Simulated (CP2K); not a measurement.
# Si2H4SClF (SMILES F[SiH2]S[SiH2]Cl): GFN2-xTB

What is the energy difference between two shapes of Si2H4SClF at GFN2-xTB? Input form: an ASE script.

The results are computed with CP2K 2026.2.

3 further runs of the same task are left out: 3 that didn't finish.

## 1. Starting point

Si2H4SClF: 9 atoms, total charge 0, spin state singlet. SMILES: `F[SiH2]S[SiH2]Cl`. The shape is that of a GFN2-xTB optimisation. This is one conformer, not always the lowest.

Bond lengths: F1–Si2 1.608 Å, Si2–S3 2.137 Å, S3–Si4 2.157 Å, Si4–Cl5 1.996 Å, Si2–H6 1.443 Å, Si2–H7 1.448 Å, Si4–H8 1.453 Å, Si4–H9 1.455 Å. Some angles: F1–Si2–S3 108.5°, Si2–S3–Si4 103.3°, S3–Si4–Cl5 106.6°, F1–Si2–H6 107.6°, F1–Si2–H7 104.0°, S3–Si2–H6 106.1°, S3–Si2–H7 111.4°, S3–Si4–H8 108.7°, S3–Si4–H9 107.7°, Cl5–Si4–H8 110.6°.

## 2. Energy and forces at GFN2-xTB

The input, molecule.xyz:

```xyz
9

F      0.591440    -1.136890    -1.748860
Si    -0.898310    -0.901970    -1.191620
S     -0.793330    -0.602830     0.921850
Si     0.778660     0.858110     1.139910
Cl     0.860320     1.323570     3.078750
H     -1.635190    -2.127030    -1.386090
H     -1.343090     0.295310    -1.873660
H      2.030690     0.264910     0.703650
H      0.408820     2.026840     0.356070
```

The input, cp2k_ase.py:

```python
import numpy as np
from ase.io import read
from ase.calculators.cp2k import CP2K

atoms = read("molecule.xyz")
atoms.set_cell([13.7, 14.2, 15.0])
atoms.center()
cp2k_input = """
&FORCE_EVAL
  METHOD QUICKSTEP
  &DFT
    &QS
      METHOD XTB
      EPS_DEFAULT 1.0E-10
      &XTB
        GFN_TYPE TBLITE
        &TBLITE
          METHOD GFN2
        &END TBLITE
        CHECK_ATOMIC_CHARGES F
      &END XTB
    &END QS
    &POISSON
      PERIODIC NONE
      POISSON_SOLVER ANALYTIC
    &END POISSON
    &SCF
      SCF_GUESS ATOMIC
      EPS_SCF 1.0E-06
      MAX_SCF 150
      ADDED_MOS 4
      &DIAGONALIZATION
        ALGORITHM STANDARD
      &END DIAGONALIZATION
      &MIXING
        METHOD DIRECT_P_MIXING
        ALPHA 0.4
      &END MIXING
      &SMEAR ON
        METHOD FERMI_DIRAC
        ELECTRONIC_TEMPERATURE [K] 300
      &END SMEAR
    &END SCF
    &PRINT
      &MOMENTS
        PERIODIC F
        REFERENCE COM
        MAX_MOMENT 1
      &END MOMENTS
      &MO ON
        ENERGIES T
        OCCUPATION_NUMBERS T
        NDIGITS 6
        &EACH
          QS_SCF 0
        &END EACH
        ADD_LAST NUMERIC
      &END MO
      &HIRSHFELD OFF
      &END HIRSHFELD
    &END PRINT
  &END DFT
  &SUBSYS
  &END SUBSYS
&END FORCE_EVAL
"""
calc = CP2K(command="cp2k.psmp -s", label="molecule", inp=cp2k_input, basis_set=None, basis_set_file=None, potential_file=None, pseudo_potential=None, xc=None, cutoff=None, max_scf=None, charge=None, uks=False,
            force_eval_method=None, print_level="LOW", poisson_solver=None, stress_tensor=False)
atoms.calc = calc
e = atoms.get_potential_energy()
f = atoms.get_forces()
print(f"energy = {e:.6f} eV")
print("forces (eV/angstrom):")
for s, v in zip(atoms.get_chemical_symbols(), f):
    print(f"{s:2s} {v[0]:10.5f} {v[1]:10.5f} {v[2]:10.5f}")
```

Command:

```bash
$ OMP_NUM_THREADS=1 python cp2k_ase.py
```

Output:

```text
energy = -495.114044 eV
forces (eV/angstrom):
F     0.00050    0.00452    0.00481
Si   -0.00005   -0.00473    0.00464
S    -0.00925   -0.00840   -0.00597
Si    0.00127   -0.00173    0.00327
Cl    0.00690    0.00104    0.00560
H     0.00839   -0.00093    0.00251
H    -0.00236    0.00672   -0.00325
H    -0.00520   -0.00747   -0.00240
H    -0.00020    0.01098   -0.00921
```

molecule.out:

```text
CP2K| version string:                                       CP2K version 2026.2
 CP2K| Input file name                                              molecule.inp

 GLOBAL| Basis set file name                                           BASIS_SET
 GLOBAL| Potential file name                                           POTENTIAL
 GLOBAL| Coordinate file name                                      __STD_INPUT__
 GLOBAL| Method name                                                        CP2K
 GLOBAL| Project name                                                   molecule
 GLOBAL| Run type                                                   ENERGY_FORCE
 GLOBAL| FFT library                                                       FFTW3
 GLOBAL| Diagonalization library                                       ScaLAPACK
 GLOBAL| Global print level                                                  LOW
 GLOBAL| Total number of message passing processes                             1
 GLOBAL| Number of threads for this process                                    1
 GLOBAL| CPU model name                                                  UNKNOWN

 GENERATE|  Preliminary Number of Bonds generated:                             0
 GENERATE|  Achieved consistency in connectivity generation.

[... 6 lines left out ...]
 *** WARNING in qs_kind_types.F:2330 :: Information provided in the input ***
[... 65 lines left out ...]
  Step     Update method      Time    Convergence         Total energy    Change
[... 29 lines left out ...]
  Repulsive potential energy:                                   0.07755406996182
[... 2 lines left out ...]
  Non-self consistent dispersion energy:                        0.00000347784633
[... 4 lines left out ...]
  Total energy:                                               -18.19510712262537
[... 3 lines left out ...]
 TB_DIPOLE| Ref. Point [Bohr]      12.73058634      13.57905151      14.34566268
[... 2 lines left out ...]
 TB_DIPOLE| Derivative [a.u.]       0.00000000       0.00000000       0.00000000
[... 39 lines left out ...]
 -------------------------------------------------------------------------------
```

Wall time 1.1 s (1 thread of Arm Neoverse V1, shared host).

## 3. The distorted shape

The input, molecule.xyz:

```xyz
9

F      0.554799    -1.253504    -1.754186
Si    -0.902903    -0.863576    -1.169630
S     -0.819320    -0.588139     0.949723
Si     0.711560     0.857384     1.069448
Cl     0.851622     1.268510     3.066409
H     -1.609423    -2.073380    -1.367728
H     -1.320569     0.229393    -1.890607
H      2.052923     0.207334     0.717609
H      0.369005     2.025079     0.367315
```

The input, calc.py:

```python
import numpy as np
from ase.io import read
from ase.calculators.cp2k import CP2K

atoms = read("molecule.xyz")
atoms.set_cell([13.7, 14.1, 15.0])
atoms.center()
template = """
&FORCE_EVAL
    METHOD QS
    &DFT
        &QS
            METHOD XTB
            EPS_DEFAULT 1.0E-10
            &XTB
                GFN_TYPE TBLITE
                &TBLITE
                    METHOD GFN2
                &END TBLITE
                CHECK_ATOMIC_CHARGES F
            &END XTB
        &END QS
        &POISSON
            PERIODIC NONE
            POISSON_SOLVER ANALYTIC
        &END POISSON
        &SCF
            SCF_GUESS ATOMIC
            EPS_SCF 1.0E-06
            MAX_SCF 150
            ADDED_MOS 4
            &DIAGONALIZATION
                ALGORITHM STANDARD
            &END DIAGONALIZATION
            &MIXING
                METHOD DIRECT_P_MIXING
                ALPHA 0.4
            &END MIXING
            &SMEAR ON
                METHOD FERMI_DIRAC
                ELECTRONIC_TEMPERATURE [K] 300
            &END SMEAR
        &END SCF
        &PRINT
            &MOMENTS
                PERIODIC F
                REFERENCE COM
                MAX_MOMENT 1
            &END MOMENTS
            &MO ON
                ENERGIES T
                OCCUPATION_NUMBERS T
                NDIGITS 6
                &EACH
                    QS_SCF 0
                &END EACH
                ADD_LAST NUMERIC
            &END MO
            &HIRSHFELD OFF
            &END HIRSHFELD
        &END PRINT
    &END DFT
    &SUBSYS
    &END SUBSYS
&END FORCE_EVAL
"""
cp2k = CP2K(command="cp2k.psmp -s", label="run", inp=template, basis_set=None, basis_set_file=None, potential_file=None, pseudo_potential=None, xc=None, cutoff=None, max_scf=None, charge=None, uks=False,
            force_eval_method=None, print_level="LOW", poisson_solver=None, stress_tensor=False)
atoms.calc = cp2k
print("E / eV:", round(atoms.get_potential_energy(), 6))
forces = atoms.get_forces()
print(np.array2string(forces, precision=5, suppress_small=True))
print("largest force / (eV/A): %.4f" % np.linalg.norm(forces, axis=1).max())
```

Command:

```bash
$ OMP_NUM_THREADS=1 python calc.py
```

Output:

```text
E / eV: -494.87255
[[-0.10828  0.27915  0.17175]
 [ 0.99995 -1.53215  0.7652 ]
 [-0.42595 -0.32456 -0.24028]
 [ 1.8405  -0.92873  1.30293]
 [-0.038   -0.00115 -0.50155]
 [-0.5006  -0.60772 -0.01646]
 [-0.50961  1.70474 -0.93401]
 [-1.02573  0.53498  0.08035]
 [-0.23227  0.87545 -0.62793]]
largest force / (eV/A): 2.4388
```

run.out:

```text
CP2K| version string:                                       CP2K version 2026.2
 CP2K| Input file name                                                   run.inp

 GLOBAL| Basis set file name                                           BASIS_SET
 GLOBAL| Potential file name                                           POTENTIAL
 GLOBAL| Coordinate file name                                      __STD_INPUT__
 GLOBAL| Method name                                                        CP2K
 GLOBAL| Project name                                                        run
 GLOBAL| Run type                                                   ENERGY_FORCE
 GLOBAL| FFT library                                                       FFTW3
 GLOBAL| Diagonalization library                                       ScaLAPACK
 GLOBAL| Global print level                                                  LOW
 GLOBAL| Total number of message passing processes                             1
 GLOBAL| Number of threads for this process                                    1
 GLOBAL| CPU model name                                                  UNKNOWN

 GENERATE|  Preliminary Number of Bonds generated:                             0
 GENERATE|  Achieved consistency in connectivity generation.

[... 6 lines left out ...]
 *** WARNING in qs_kind_types.F:2330 :: Information provided in the input ***
[... 65 lines left out ...]
  Step     Update method      Time    Convergence         Total energy    Change
[... 27 lines left out ...]
  Repulsive potential energy:                                   0.08867410721682
[... 2 lines left out ...]
  Non-self consistent dispersion energy:                        0.00000382126110
[... 4 lines left out ...]
  Total energy:                                               -18.18623239085628
[... 3 lines left out ...]
 TB_DIPOLE| Ref. Point [Bohr]      12.63602603      13.40062366      14.36072007
[... 2 lines left out ...]
 TB_DIPOLE| Derivative [a.u.]       0.00000000       0.00000000       0.00000000
[... 39 lines left out ...]
 -------------------------------------------------------------------------------
```

Wall time 1 s (1 thread of Arm Neoverse V1, shared host).

## 4. Summary of results

Level: GFN2-xTB.

| quantity | value |
| --- | --- |
| first shape: total energy | -18.19511 Eh |
| first shape: dipole moment (from atomic charges alone) | 2.58 D |
| first shape: HOMO energy | -10.56 eV |
| first shape: LUMO energy | -6.04 eV |
| first shape: HOMO–LUMO gap | 4.52 eV |
| distorted shape: total energy | -18.18623 Eh |
| distorted shape: dipole moment (from atomic charges alone) | 3.41 D |
| distorted shape: HOMO energy | -10.78 eV |
| distorted shape: LUMO energy | -6.25 eV |
| distorted shape: HOMO–LUMO gap | 4.53 eV |
| energy change with the atoms displaced | 0.241 eV |

What this shows: With the atoms displaced the energy rises by 0.24 eV (23.3 kJ/mol). The dipole (first shape) comes from point charges on the atoms alone, without atomic dipoles, so it is partial. The dipole (distorted shape) comes from point charges on the atoms alone, without atomic dipoles, so it is partial.
